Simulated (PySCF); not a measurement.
# 2-acetylpyridine: a tour of settings

Aim: see how 2-acetylpyridine (`CC(=O)c1ccccn1`) answers to the choice of functional, basis, grid and SCF options.

Programs: PySCF 2.14.0, with density-fitted response routines of our own. Each step states its level of theory. These are calculated values for one molecule, in the gas phase or a continuum, unless marked as measured. Atoms count from 0, in the outputs and in this text.

## 1. The molecule as given

16 atoms, charge 0, multiplicity 1; geometry from: GFN2-xTB.

Bonds of the start (Å): C0–C1 1.50, C1–O2 1.21, C1–C3 1.49, C3–C4 1.39, C4–C5 1.38, C5–C6 1.39, C6–C7 1.39, C7–N8 1.32, N8–C3 1.33, C0–H9 1.09, C0–H10 1.09, C0–H11 1.09, C4–H12 1.08, C5–H13 1.08, C6–H14 1.08, C7–H15 1.08.

## 2. J couplings: WP04/6-31G

Job settings and geometry (Å):

```
{"job": {"kind": "j", "xc": "WP04", "basis": "6-31G"}, "charge": 0, "multiplicity": 1}
C     -2.503901     0.816255     0.387934
C     -1.739246    -0.413166    -0.004508
O     -2.258946    -1.472718    -0.269183
C     -0.254943    -0.243617    -0.051300
C      0.556191    -1.319919    -0.406347
C      1.927784    -1.133783    -0.442029
C      2.436520     0.115454    -0.124312
C      1.542141     1.123918     0.215680
N      0.236525     0.954877     0.253179
H     -3.570413     0.609753     0.399380
H     -2.171577     1.146264     1.369054
H     -2.280506     1.615173    -0.314847
H      0.097847    -2.267239    -0.643590
H      2.586644    -1.946334    -0.712180
H      3.498225     0.307234    -0.139321
H      1.890057     2.116791     0.470980
```

Method: WP04/6-31G indirect spin-spin coupling, non-relativistic, gas phase.

Launch:

```
$ OMP_NUM_THREADS=1 python probes_run.py task.json out
```

The driver reads the jobs from task.json and runs them one after another.

What it wrote:

```text
coarse grid: 14096 points
cycle   1  E = -409.9383167196  dE =  1.641e+00  |g| = 1.098e+00  |ddm| = 4.454e+00
cycle   2  E = -407.1409636354  dE =  2.797e+00  |g| = 2.865e+00  |ddm| = 3.952e+00
cycle   3  E = -409.9647776611  dE = -2.824e+00  |g| = 8.708e-01  |ddm| = 3.683e+00
cycle   4  E = -410.1893486492  dE = -2.246e-01  |g| = 2.368e-01  |ddm| = 1.116e+00
cycle   5  E = -410.1917041857  dE = -2.356e-03  |g| = 1.998e-01  |ddm| = 4.744e-01
cycle   6  E = -410.2036082951  dE = -1.190e-02  |g| = 5.438e-02  |ddm| = 3.088e-01
cycle   7  E = -410.2043933327  dE = -7.850e-04  |g| = 1.573e-02  |ddm| = 7.608e-02
cycle   8  E = -410.2044417589  dE = -4.843e-05  |g| = 7.664e-03  |ddm| = 2.712e-02
cycle   9  E = -410.2044551333  dE = -1.337e-05  |g| = 2.006e-03  |ddm| = 1.016e-02
cycle  10  E = -410.2044560798  dE = -9.465e-07  |g| = 7.570e-04  |ddm| = 2.909e-03
final grid: 138264 points
cycle  11  E = -410.1038718349  dE = -3.120e-05  |g| = 8.664e-03  |ddm| = 4.637e-02
cycle  12  E = -410.1038435631  dE =  2.827e-05  |g| = 1.431e-02  |ddm| = 2.610e-02
cycle  13  E = -410.1038885301  dE = -4.497e-05  |g| = 4.255e-03  |ddm| = 1.903e-02
cycle  14  E = -410.1038921924  dE = -3.662e-06  |g| = 5.369e-04  |ddm| = 4.698e-03
cycle  15  E = -410.1038922707  dE = -7.837e-08  |g| = 1.593e-04  |ddm| = 8.274e-04
cycle  16  E = -410.1038922766  dE = -5.872e-09  |g| = 7.936e-05  |ddm| = 2.727e-04
cycle  17  E = -410.1038922781  dE = -1.515e-09  |g| = 1.979e-05  |ddm| = 9.997e-05
cycle  18  E = -410.1038922782  dE = -9.288e-11  |g| = 5.454e-06  |ddm| = 2.357e-05
converged SCF energy = -410.1038922782

Indirect spin-spin couplings (Hz)
  i      j    bonds     total        FC       PSO       DSO        SD
  0 C    9 H    1    159.619   157.811     1.039     0.769         -
  0 C   10 H    1    157.900   156.080     1.001     0.818         -
  0 C   11 H    1    157.862   156.041     1.003     0.819         -
  0 C   12 H    4     -0.169    -0.054     0.160    -0.275         -
  0 C   13 H    5      0.168     0.316     0.112    -0.260         -
  1 C    9 H    2     -7.100    -6.672    -0.420    -0.008         -
  1 C   10 H    2     -7.723    -7.663    -0.157     0.098         -
  1 C   11 H    2     -7.730    -7.673    -0.156     0.099         -
  1 C   12 H    3      1.974     2.039    -0.193     0.129         -
  1 C   13 H    4      0.324     0.508     0.075    -0.259         -
  1 C   14 H    5      0.990     1.183     0.084    -0.278         -
  1 C   15 H    4     -1.044    -0.907     0.119    -0.255         -
  2 O    9 H    3     -0.472    -1.237     0.760     0.005         -
  2 O   10 H    3     -2.833    -3.540     0.473     0.234         -
  2 O   11 H    3     -2.837    -3.542     0.471     0.234         -
  2 O   12 H    4      0.195     0.424    -0.038    -0.191         -
  2 O   14 H    6      0.580     0.394     0.042     0.144         -
  3 C    9 H    3      3.351     3.562     0.131    -0.341         -
  3 C   10 H    3     -0.261    -0.292    -0.118     0.149         -
  3 C   11 H    3     -0.261    -0.293    -0.117     0.149         -
  3 C   12 H    2     -3.344    -2.032    -1.220    -0.092         -
  3 C   13 H    3      6.441     6.792     0.067    -0.419         -
  3 C   14 H    4     -3.495    -3.284     0.185    -0.396         -
  3 C   15 H    3     10.916    11.491    -0.046    -0.529         -
  4 C    9 H    4      0.360     0.518     0.141    -0.300         -
  4 C   10 H    4     -0.317    -0.223     0.119    -0.213         -
  4 C   11 H    4     -0.319    -0.225     0.118    -0.213         -
  4 C   12 H    1    181.042   180.039    -0.071     1.074         -
  4 C   13 H    2     -4.751    -3.389    -1.058    -0.303         -
  4 C   14 H    3      6.474     6.837     0.130    -0.493         -
  4 C   15 H    4     -3.960    -3.667     0.159    -0.452         -
  5 C    9 H    5      0.215     0.384     0.094    -0.263         -
  5 C   12 H    2     -4.629    -3.311    -1.005    -0.313         -
  5 C   13 H    1    175.650   174.561     0.141     0.948         -
  5 C   14 H    2     -4.969    -3.580    -1.042    -0.348         -
  5 C   15 H    3      6.387     6.813     0.085    -0.511         -
  6 C   12 H    3      6.566     6.925     0.128    -0.487         -
  6 C   13 H    2     -4.679    -3.323    -1.016    -0.340         -
  6 C   14 H    1    175.817   174.725     0.143     0.949         -
  6 C   15 H    2      2.918     4.097    -0.850    -0.329         -
  7 C   12 H    4     -3.076    -2.860     0.222    -0.439         -
  7 C   13 H    3      6.773     7.175     0.090    -0.491         -
  7 C   14 H    2     -1.632    -0.312    -1.030    -0.290         -
  7 C   15 H    1    195.394   194.292     0.045     1.057         -
  8 N    9 H    4     -1.184    -1.252    -0.042     0.109         -
  8 N   10 H    4     -0.435    -0.302     0.019    -0.151         -
  8 N   11 H    4     -0.437    -0.306     0.018    -0.150         -
  8 N   12 H    3     -0.821    -1.096     0.077     0.198         -
  8 N   13 H    4      1.003     0.875    -0.052     0.179         -
  8 N   14 H    3     -1.352    -1.544    -0.014     0.206         -
  8 N   15 H    2     -8.876   -10.140     1.168     0.096         -
  9 H   10 H    2    -21.019   -19.529     1.045    -2.535         -
  9 H   11 H    2    -21.047   -19.558     1.045    -2.534         -
  9 H   12 H    5     -0.404     0.220     0.408    -1.031         -
  9 H   13 H    6     -0.544     0.058     0.379    -0.982         -
  9 H   14 H    7     -0.569     0.041     0.372    -0.982         -
  9 H   15 H    6     -0.561     0.027     0.371    -0.959         -
 10 H   11 H    2    -29.317   -28.267     1.060    -2.110         -
 10 H   12 H    5     -0.580     0.056     0.413    -1.049         -
 10 H   13 H    6     -0.640    -0.053     0.351    -0.938         -
 10 H   14 H    7     -0.490     0.011     0.286    -0.788         -
 11 H   12 H    5     -0.578     0.056     0.412    -1.046         -
 11 H   13 H    6     -0.639    -0.053     0.351    -0.937         -
 11 H   14 H    7     -0.489     0.012     0.286    -0.787         -
 12 H   13 H    3      9.062     9.455    -0.036    -0.357         -
 12 H   14 H    4     -0.797     0.419     0.622    -1.838         -
 12 H   15 H    5      0.593     1.841     0.655    -1.903         -
 13 H   14 H    3      8.551     9.033     0.000    -0.481         -
 14 H   15 H    3      5.593     5.983     0.033    -0.422         -
```

Run time: 30 s. Hardware: 1 thread of Intel Xeon at 2.50GHz, shared host.

This basis has no tight s functions, so the Fermi-contact terms are rough.

Couplings of 1 Hz or more, nine at most for each number of bonds, with means over like pairs (isotopes 13C, 1H, 15N, 17O):

```
   pair  bonds  J (Hz)  Fermi contact (Hz)  dihedral (°)
 C7–H15      1   195.4               194.3             –
 C4–H12      1   181.0               180.0             –
 C6–H14      1   175.8               174.7             –
 C5–H13      1   175.7               174.6             –
  C0–H9      1   158.5               156.6             –
 H9–H10      2   -23.8               -22.5             –
 N8–H15      2    -8.9               -10.1             –
  C1–H9      2    -7.5                -7.3             –
 C5–H14      2    -5.0                -3.6             –
 C4–H13      2    -4.8                -3.4             –
 C6–H13      2    -4.7                -3.3             –
 C5–H12      2    -4.6                -3.3             –
 C3–H12      2    -3.3                -2.0             –
 C6–H15      2     2.9                 4.1             –
 C3–H15      3    10.9                11.5           180
H12–H13      3     9.1                 9.5             0
H13–H14      3     8.6                 9.0             0
 C7–H13      3     6.8                 7.2           180
 C6–H12      3     6.6                 6.9           180
 C4–H14      3     6.5                 6.8          -180
 C3–H13      3     6.4                 6.8           180
 C5–H15      3     6.4                 6.8          -180
H14–H15      3     5.6                 6.0             0
 C4–H15      4    -4.0                -3.7             –
 C3–H14      4    -3.5                -3.3             –
 C7–H12      4    -3.1                -2.9             –
 C1–H15      4    -1.0                -0.9             –
 N8–H13      4     1.0                 0.9             –
```

The spin-dipole term was not solved, so all couplings lack that part.

The response was solved for the nuclei of H alone, so couplings that need other nuclei can be missing.

Quadrupole couplings from the field gradients of the same density:

```
atom  isotope  eQq/h (MHz)     η
  O2      17O         12.7  0.24
  N8      14N       -5.433  0.20
```

## 3. NMR shieldings: OLYP/3-21G in methanol

The job, as its differences from that of step 2:

```diff
@@ -1,2 +1,2 @@
-{"job": {"kind": "j", "xc": "WP04", "basis": "6-31G"}, "charge": 0, "multiplicity": 1}
+{"job": {"kind": "nmr", "xc": "OLYP", "basis": "3-21G", "solvent": "methanol", "pop": false, "grid": 4, "scf": {"aux": "def2-qzvpp-jkfit"}}, "charge": 0, "multiplicity": 1}
 C     -2.503901     0.816255     0.387934
```

Method: GIAO OLYP/3-21G NMR shielding, non-relativistic, IEF-PCM methanol.

What it wrote:

```text
final grid: 366352 points
cycle   1  E = -398.4408406605  dE =  1.233e+00  |g| = 8.150e-01  |ddm| = 4.640e+00
cycle   2  E = -397.8272563261  dE =  6.136e-01  |g| = 1.863e+00  |ddm| = 4.009e+00
cycle   3  E = -398.5607743659  dE = -7.335e-01  |g| = 2.484e-01  |ddm| = 3.232e+00
cycle   4  E = -398.5745132527  dE = -1.374e-02  |g| = 8.895e-02  |ddm| = 3.997e-01
cycle   5  E = -398.5759288174  dE = -1.416e-03  |g| = 4.343e-02  |ddm| = 1.241e-01
cycle   6  E = -398.5763484402  dE = -4.196e-04  |g| = 1.084e-02  |ddm| = 5.479e-02
cycle   7  E = -398.5763752249  dE = -2.678e-05  |g| = 3.177e-03  |ddm| = 1.648e-02
cycle   8  E = -398.5763776823  dE = -2.457e-06  |g| = 1.184e-03  |ddm| = 4.950e-03
cycle   9  E = -398.5763780775  dE = -3.952e-07  |g| = 1.006e-04  |ddm| = 1.559e-03
cycle  10  E = -398.5763780793  dE = -1.721e-09  |g| = 6.265e-05  |ddm| = 2.399e-04
cycle  11  E = -398.5763780802  dE = -9.032e-10  |g| = 2.635e-05  |ddm| = 1.021e-04
converged SCF energy = -398.5763780802

GIAO shielding tensors (ppm)
atom      isotropic    diamagn.    paramagn.     s11        s22        s33       span
  0 C      177.705     249.259     -71.554    160.109    171.303    201.703     41.594
  1 C       30.956     237.753    -206.797    -38.461     12.486    118.844    157.305
  2 O     -202.629     401.539    -604.168   -708.542   -267.632    368.286   1076.828
  3 C       77.064     247.390    -170.326     -0.272     68.978    162.486    162.758
  4 C      100.903     252.264    -151.361     17.144     79.671    205.895    188.751
  5 C       88.772     253.892    -165.120      3.030     64.317    198.970    195.940
  6 C       95.080     255.840    -160.761      8.252     78.794    198.193    189.941
  7 C       78.444     249.830    -171.386     -4.863     70.281    169.914    174.778
  8 N       -5.579     331.333    -336.912   -274.914    -46.506    304.683    579.598
  9 H       31.342      30.692       0.650     28.293     29.448     36.285      7.992
 10 H       29.742      28.537       1.205     25.604     29.882     33.740      8.136
 11 H       29.751      28.534       1.217     25.627     29.872     33.755      8.128
 12 H       25.084      32.035      -6.951     21.236     26.122     27.894      6.658
 13 H       25.283      30.297      -5.014     22.512     26.248     27.090      4.578
 14 H       25.633      30.533      -4.900     23.768     25.890     27.242      3.474
 15 H       24.144      29.710      -5.566     20.609     24.852     26.972      6.362
```

Wall time 73 s (1 thread of Intel Xeon at 2.50GHz, shared host); peak memory 0.68 GiB.

No reference compound was run at this level, so shieldings alone are listed. Atoms listed in one row are averaged.

```
       atoms                                          environment  σ (ppm)
          C1                               ketone carbonyl carbon     31.0
          C3  substituted aromatic carbon next to a ring nitrogen     77.1
          C7                  aromatic CH next to a ring nitrogen     78.4
          C5                                          aromatic CH     88.8
          C6                                          aromatic CH     95.1
          C4                                          aromatic CH    100.9
          C0                        methyl carbon α to a carbonyl    177.7
         H15   hydrogen on an aromatic CH next to a ring nitrogen    24.14
         H12                           hydrogen on an aromatic CH    25.08
         H13                           hydrogen on an aromatic CH    25.28
         H14                           hydrogen on an aromatic CH    25.63
H9, H10, H11          hydrogen on a methyl carbon α to a carbonyl    30.28
          O2                                        ketone oxygen   -202.6
          N8                          pyridine-type ring nitrogen     -5.6
```

Ring of atoms C3, C4, C5, C6, C7, N8: NICS(0) -6.3, NICS(1) -10.7, NICS(1)zz -24.6 ppm (means of both faces).

(Continued in part 2 of 2.)
